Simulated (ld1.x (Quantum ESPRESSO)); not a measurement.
**How the scale of all radii shapes a PAW potential for V**

Aim: generate and test one potential in full, then change the scale of all radii and see what happens to hardness, ghosts and transferability.

Program: ld1.x (Quantum ESPRESSO) 7.5. Reference atom: PBE, fully relativistic, spherical and spin-unpolarised. All values are calculated.

**1. Settings**

The settings as typed:

| Quantity | Value |
| --- | --- |
| element | vanadium (V, Z = 23) |
| type | PAW |
| frozen core | [Ar] |
| valence charge | 5 |
| reference configuration | 3d3 4s2 4p0 |
| partial waves | 4s (bound): rcut 2.55, rcutus 2.90 bohr; 4s channel at 2.55 Ry: rcut 2.55, rcutus 2.90 bohr; 4p (bound, empty): rcut 3.40, rcutus 3.75 bohr; 4p channel at 4.7 Ry: rcut 3.40, rcutus 3.75 bohr; 3d (bound): rcut 1.75, rcutus 2.30 bohr; 3d channel at 0.3 Ry: rcut 1.75, rcutus 2.30 bohr; 4f channel at 0.2 Ry: rcut 2.35, rcutus 2.80 bohr; 4f channel at 1.25 Ry: rcut 2.35, rcutus 2.80 bohr |
| local potential | all-electron potential smoothed inside 3.65 bohr (lloc = -1) |
| core correction | Bessel-smoothed model core inside 1.75 bohr |
| augmentation charge | PSQ, inside the norm-conserving radii |

The nodes and maxima of the atom's own shells, from an earlier all-electron run, set the scale for the radii.

All-electron outer shells of the reference configuration (PBE, scalar-relativistic, ld1.x):

| shell | level (eV) | outermost node (bohr) | outermost maximum (bohr) |
| --- | --- | --- | --- |
| 3s | -70.24 | 0.38 | 0.82 |
| 3p | -44.04 | 0.35 | 0.84 |
| 3d | -5.16 | – | 0.90 |
| 4s | -4.70 | 1.17 | 2.76 |
| 4p | -1.44 | 1.30 | 3.63 |

**2. Generation of the first potential**

File V.in:

```
 &input
   title='V', zed=23., rel=2, dft='PBE', iswitch=3,
   config='[Ar] 3d3 4s2 4p0 4f-2', rel_dist='average',
   nld=7, rlderiv=4.05, eminld=-2.0, emaxld=5.0, deld=0.02
 /
 &inputp
   pseudotype=3, lpaw=.true., tm=.true., lloc=-1, rcloc=3.65,
   nlcc=.true., new_core_ps=.true., rcore=1.75,
   which_augfun='PSQ', rmatch_augfun_nc=.true.,
   file_pseudopw='V.UPF', file_wfcaegen='ae.wfc', file_wfcncgen='nc.wfc', file_beta='beta', file_chi='chi', file_wfcusgen='us.wfc'
 /
8
4S  1  0   2.00   0.00  2.55  2.90  0.0
4S  1  0   0.00   2.55  2.55  2.90  0.0
4P  2  1   0.00   0.00  3.40  3.75  0.0
4P  2  1   0.00   4.70  3.40  3.75  0.0
3D  3  2   3.00   0.00  1.75  2.30  0.0
3D  3  2   0.00   0.30  1.75  2.30  0.0
4F  4  3  -2.00   0.20  2.35  2.80  0.0
4F  4  3  -2.00   1.25  2.35  2.80  0.0
 &test
   configts(1)='3d3 4s2 4p0'
 /
```

Run with:

```
$ ld1.x < V.in > V.out
```

Output in V.out (without the banner and most projector matrices):

```text
     Program LD1 v.7.5
     --------------------------- All-electron run ----------------------------

     V
     dirac relativistic calculation

     atomic number is 23.00
     dft =PBE   lsd =0 sic =0 latt =0  beta=0.20 tr2=1.0E-14
     Exchange-correlation= PBE
                           (   1   4   3   4   0   0   0)
     mesh =1181 r(mesh) = 100.93793 a.u. xmin = -7.00 dx = 0.01250
     1 Ry =  13.60569312 eV, c = 137.03599908

     n l j   nl                  e(Ry)          e(Ha)          e(eV)
     Spin orbit split results
     1 0 0.5 1S 1( 2.00)      -394.2256      -197.1128     -5363.7125
     2 0 0.5 2S 1( 2.00)       -44.2828       -22.1414      -602.4980
     2 1 0.5 2P 1( 2.00)       -37.3198       -18.6599      -507.7614
     2 1 1.5 2P 1( 4.00)       -36.7980       -18.3990      -500.6620
     3 0 0.5 3S 1( 2.00)        -5.1613        -2.5806       -70.2225
     3 1 0.5 3P 1( 2.00)        -3.2772        -1.6386       -44.5886
     3 1 1.5 3P 1( 4.00)        -3.2161        -1.6080       -43.7570
     3 2 1.5 3D 1( 1.20)        -0.3825        -0.1913        -5.2047
     3 2 2.5 3D 1( 1.80)        -0.3777        -0.1889        -5.1390
     4 0 0.5 4S 1( 2.00)        -0.3456        -0.1728        -4.7015
     4 1 0.5 4P 1( 0.00)        -0.1076        -0.0538        -1.4646
     4 1 1.5 4P 1( 0.00)        -0.1054        -0.0527        -1.4336
     Averaged results
     1 0     1S 1( 2.00)      -394.2256      -197.1128     -5363.7125
     2 0     2S 1( 2.00)       -44.2828       -22.1414      -602.4980
     2 1     2P 1( 6.00)       -36.9719       -18.4860      -503.0285
     3 0     3S 1( 2.00)        -5.1613        -2.5806       -70.2225
     3 1     3P 1( 6.00)        -3.2365        -1.6182       -44.0342
     3 2     3D 1( 3.00)        -0.3796        -0.1898        -5.1653
     4 0     4S 1( 2.00)        -0.3456        -0.1728        -4.7015
     4 1     4P 1( 0.00)        -0.1061        -0.0531        -1.4439

     final scf error:  6.5E-15 reached in  29 iterations

     Etot =   -1898.036111 Ry,    -949.018055 Ha,  -25824.096860 eV

     Ekin =    1918.417360 Ry,     959.208680 Ha,   26101.397879 eV
     Encl =   -4520.495567 Ry,   -2260.247784 Ha,  -61504.475454 eV
     Eh   =     794.314036 Ry,     397.157018 Ha,   10807.193015 eV
     Exc  =     -90.271939 Ry,     -45.135970 Ha,   -1228.212300 eV

     normalization and overlap integrals

     s(1S/1S) =  1.000000  <r> =   0.0664  <r2> =    0.0059  r(max) =   0.0435
     s(2S/2S) =  1.000000  <r> =   0.3080  <r2> =    0.1122  r(max) =   0.2565
     s(2P/2P) =  1.000000  <r> =   0.2722  <r2> =    0.0914  r(max) =   0.2074
     s(2P/2P) =  1.000000  <r> =   0.2749  <r2> =    0.0931  r(max) =   0.2100
     s(3S/3S) =  1.000000  <r> =   0.9484  <r2> =    1.0380  r(max) =   0.8204
     s(3P/3P) =  1.000000  <r> =   1.0109  <r2> =    1.2053  r(max) =   0.8411
     s(3P/3P) =  1.000000  <r> =   1.0194  <r2> =    1.2256  r(max) =   0.8517
     s(3D/3D) =  1.000000  <r> =   1.4451  <r2> =    2.8385  r(max) =   0.8954
     s(3D/3D) =  1.000000  <r> =   1.4515  <r2> =    2.8655  r(max) =   0.8954
     s(4S/4S) =  1.000000  <r> =   3.3505  <r2> =   12.9916  r(max) =   2.7580
     s(4P/4P) =  1.000000  <r> =   4.6970  <r2> =   26.1991  r(max) =   3.6310
     s(4P/4P) =  1.000000  <r> =   4.7378  <r2> =   26.6537  r(max) =   3.6767

     ------------------------ End of All-electron run ------------------------

     --------------------- Generating PAW atomic setup --------------------

      Generating local potential from pseudized AE potential:
      Matching radius rcloc =   3.6500

      Local pseudo, rcloc= 3.631 Estimated cut-off energy=     1.85 Ry

      Computing core charge for nlcc:

       r > 1.76 : true rho core
      Core charge pseudized with two Bessel functions
      Integrated core pseudo-charge :   6.41

     Fully relativistic calculation: |psi|^2

     Wfc 4S LC norm =  0.99997569 SC norm =  0.00002351 missing  0.00000080
     Speed at rcutus      0.375 a.u.,  v/c =  0.002737,  (v/c)^2 =  0.00000749

     Wfc 4P LC norm =  0.99998761 SC norm =  0.00001233 missing  0.00000007
     Speed at rcutus      0.285 a.u.,  v/c =  0.002077,  (v/c)^2 =  0.00000431

     Wfc 4P LC norm =  0.99998781 SC norm =  0.00001041 missing  0.00000178
     Speed at rcutus      0.284 a.u.,  v/c =  0.002076,  (v/c)^2 =  0.00000431

     Wfc 3D LC norm =  0.99988020 SC norm =  0.00011980 missing  0.00000001
     Speed at rcutus      0.355 a.u.,  v/c =  0.002592,  (v/c)^2 =  0.00000672

     Wfc 3D LC norm =  0.99988093 SC norm =  0.00011893 missing  0.00000014
     Speed at rcutus      0.358 a.u.,  v/c =  0.002610,  (v/c)^2 =  0.00000681
      Wfc-us  4S rcutus= 2.899  Estimated cut-off energy=     5.36 Ry
      Wfc-us  4S rcutus= 2.899  Estimated cut-off energy=    12.28 Ry
      Wfc-us  4P rcutus= 3.723  Estimated cut-off energy=     5.42 Ry
      Wfc-us  4P rcutus= 3.723  Estimated cut-off energy=     5.41 Ry
      Wfc-us  4P rcutus= 3.723  Estimated cut-off energy=     8.92 Ry
      Wfc-us  4P rcutus= 3.723  Estimated cut-off energy=     8.88 Ry
      Wfc-us  3D rcutus= 2.315  Estimated cut-off energy=    21.81 Ry
      Wfc-us  3D rcutus= 2.315  Estimated cut-off energy=    21.80 Ry
      Wfc-us  3D rcutus= 2.315  Estimated cut-off energy=    37.98 Ry
      Wfc-us  3D rcutus= 2.315  Estimated cut-off energy=    37.90 Ry
      Wfc-us  4F rcutus= 2.828  Estimated cut-off energy=    17.43 Ry
      Wfc-us  4F rcutus= 2.828  Estimated cut-off energy=    17.43 Ry
      Wfc-us  4F rcutus= 2.828  Estimated cut-off energy=    18.34 Ry
      Wfc-us  4F rcutus= 2.828  Estimated cut-off energy=    18.34 Ry

     Required augmentation: PSQ   radius:    3.750000

     Q pseudized with Bessel functions
     Expected ecutrho=     159.1139 due to l1=  2   l2=  3

     Estimated PAW energy =  -97.059498 Ryd

     The PAW screened D coefficients
     0.29921     0.23926     0.00000     0.00000     0.00000     0.00000
     0.00000     0.00000     0.00000     0.00000     0.00000     0.00000
     0.00000     0.00000
     0.23926     0.38005     0.00000     0.00000     0.00000     0.00000
     0.00000     0.00000     0.00000     0.00000     0.00000     0.00000
     0.00000     0.00000
     0.00000     0.00000     0.06703     0.00000     0.05296     0.00000
     0.00000     0.00000     0.00000     0.00000     0.00000     0.00000
     0.00000     0.00000
     0.00000     0.00000     0.00000     0.06753     0.00000     0.05525
     0.00000     0.00000     0.00000     0.00000     0.00000     0.00000
     0.00000     0.00000
     0.00000     0.00000     0.05296     0.00000    -0.48076     0.00000
     0.00000     0.00000     0.00000     0.00000     0.00000     0.00000
     0.00000     0.00000
     0.00000     0.00000     0.00000     0.05525     0.00000    -0.49847
     0.00000     0.00000     0.00000     0.00000     0.00000     0.00000
     0.00000     0.00000
     0.00000     0.00000     0.00000     0.00000     0.00000     0.00000
    -1.24541     0.00000    -0.98596     0.00000     0.00000     0.00000
     0.00000     0.00000
     0.00000     0.00000     0.00000     0.00000     0.00000     0.00000
     0.00000    -1.24157     0.00000    -0.97333     0.00000     0.00000
     0.00000     0.00000
     0.00000     0.00000     0.00000     0.00000     0.00000     0.00000
    -0.98596     0.00000    -1.50664     0.00000     0.00000     0.00000
     0.00000     0.00000
     0.00000     0.00000     0.00000     0.00000     0.00000     0.00000
     0.00000    -0.97333     0.00000    -1.45132     0.00000     0.00000
     0.00000     0.00000
     0.00000     0.00000     0.00000     0.00000     0.00000     0.00000
     0.00000     0.00000     0.00000     0.00000    -0.04315     0.00000
    -0.05206     0.00000
     0.00000     0.00000     0.00000     0.00000     0.00000     0.00000
     0.00000     0.00000     0.00000     0.00000     0.00000    -0.04316
     0.00000    -0.05204
     0.00000     0.00000     0.00000     0.00000     0.00000     0.00000
     0.00000     0.00000     0.00000     0.00000    -0.05206     0.00000
    -0.05976     0.00000
     0.00000     0.00000     0.00000     0.00000     0.00000     0.00000
     0.00000     0.00000     0.00000     0.00000     0.00000    -0.05204
     0.00000    -0.05974

     The PAW descreened D coefficients (US)
     0.14819     0.11380     0.00000     0.00000     0.00000     0.00000
     0.00000     0.00000     0.00000     0.00000     0.00000     0.00000
     0.00000     0.00000
     0.11380     0.36713     0.00000     0.00000     0.00000     0.00000
     0.00000     0.00000     0.00000     0.00000     0.00000     0.00000
     0.00000     0.00000
     0.00000     0.00000     0.02638     0.00000    -0.12546     0.00000
     0.00000     0.00000     0.00000     0.00000     0.00000     0.00000
     0.00000     0.00000
     0.00000     0.00000     0.00000     0.02802     0.00000    -0.12817
     0.00000     0.00000     0.00000     0.00000     0.00000     0.00000
     0.00000     0.00000
     0.00000     0.00000    -0.12546     0.00000    -0.94617     0.00000
     0.00000     0.00000     0.00000     0.00000     0.00000     0.00000
     0.00000     0.00000
     0.00000     0.00000     0.00000    -0.12817     0.00000    -0.98681
     0.00000     0.00000     0.00000     0.00000     0.00000     0.00000
     0.00000     0.00000
     0.00000     0.00000     0.00000     0.00000     0.00000     0.00000
    -0.16899     0.00000    -0.44579     0.00000     0.00000     0.00000
     0.00000     0.00000
     0.00000     0.00000     0.00000     0.00000     0.00000     0.00000
     0.00000    -0.17211     0.00000    -0.43180     0.00000     0.00000
     0.00000     0.00000
     0.00000     0.00000     0.00000     0.00000     0.00000     0.00000
    -0.44579     0.00000    -1.32336     0.00000     0.00000     0.00000
     0.00000     0.00000
     0.00000     0.00000     0.00000     0.00000     0.00000     0.00000
     0.00000    -0.43180     0.00000    -1.25916     0.00000     0.00000
     0.00000     0.00000
     0.00000     0.00000     0.00000     0.00000     0.00000     0.00000
     0.00000     0.00000     0.00000     0.00000    -0.04269     0.00000
    -0.04905     0.00000
     0.00000     0.00000     0.00000     0.00000     0.00000     0.00000
     0.00000     0.00000     0.00000     0.00000     0.00000    -0.04276
     0.00000    -0.04905
     0.00000     0.00000     0.00000     0.00000     0.00000     0.00000
     0.00000     0.00000     0.00000     0.00000    -0.04905     0.00000
    -0.05266     0.00000
     0.00000     0.00000     0.00000     0.00000     0.00000     0.00000
     0.00000     0.00000     0.00000     0.00000     0.00000    -0.04905
     0.00000    -0.05266

     ------------------- End of pseudopotential generation -------------------

     [... the all-electron block is printed once more ...]


     Computing logarithmic derivative in   4.03810
     Computing logarithmic derivative in   4.03810
     Computing the partial wave expansion
     R is outside the sphere for l=    0 j= 0.50
     R is outside the sphere for l=    0 j= 0.50
     R is outside the sphere for l=    1 j= 0.50
     R is outside the sphere for l=    1 j= 0.50
     R is outside the sphere for l=    1 j= 1.50
     R is outside the sphere for l=    1 j= 1.50
     R is outside the sphere for l=    2 j= 1.50
     R is outside the sphere for l=    2 j= 1.50
     R is outside the sphere for l=    2 j= 2.50
     R is outside the sphere for l=    2 j= 2.50
     R is outside the sphere for l=    3 j= 2.50
     R is outside the sphere for l=    3 j= 2.50
     R is outside the sphere for l=    3 j= 3.50
     R is outside the sphere for l=    3 j= 3.50

     ---------------------- Testing the pseudopotential ----------------------

     V
     dirac relativistic calculation

     atomic number is 23.00   valence charge is  5.00
     dft = SLA  PW   PBX  PBC   lsd =0 sic =0 latt =0  beta=0.20 tr2=1.0E-14
     mesh =1181 r(mesh) = 100.93793 xmin = -7.00 dx = 0.01250

     n l  j  nl             e AE (Ry)       e PS (Ry)    De AE-PS (Ry)
     3 2 1.5 3D   1( 1.20)       -0.38254       -0.38254        0.00000
     3 2 2.5 3D   1( 1.80)       -0.37771       -0.37771        0.00000
     1 0 0.5 4S   1( 2.00)       -0.34555       -0.34556        0.00000
     2 1 0.5 4P   1( 0.00)       -0.10765       -0.10765       -0.00000
     2 1 1.5 4P   1( 0.00)       -0.10537       -0.10537        0.00000

     eps = 5.4E-16  iter =  3

     Etot =   -1898.036111 Ry,    -949.018055 Ha,  -25824.096860 eV
     Etotps =   -97.059499 Ry,     -48.529749 Ha,   -1320.561755 eV

     Ekin =      30.606174 Ry,      15.303087 Ha,     416.418216 eV
     Encl =     -48.405594 Ry,     -24.202797 Ha,    -658.591663 eV
     Ehrt =      11.011861 Ry,       5.505930 Ha,     149.824001 eV
     Ecxc =     -90.271940 Ry,     -45.135970 Ha,   -1228.212308 eV
     (Ecc =      -8.122480 Ry,      -4.061240 Ha,    -110.511974 eV)

     ---------------------- End of pseudopotential test ----------------------
```

It took 4.8 s on 1 thread, shared host. (Generation and the later configuration tests together.)

(Continued in part 2 of 3.)
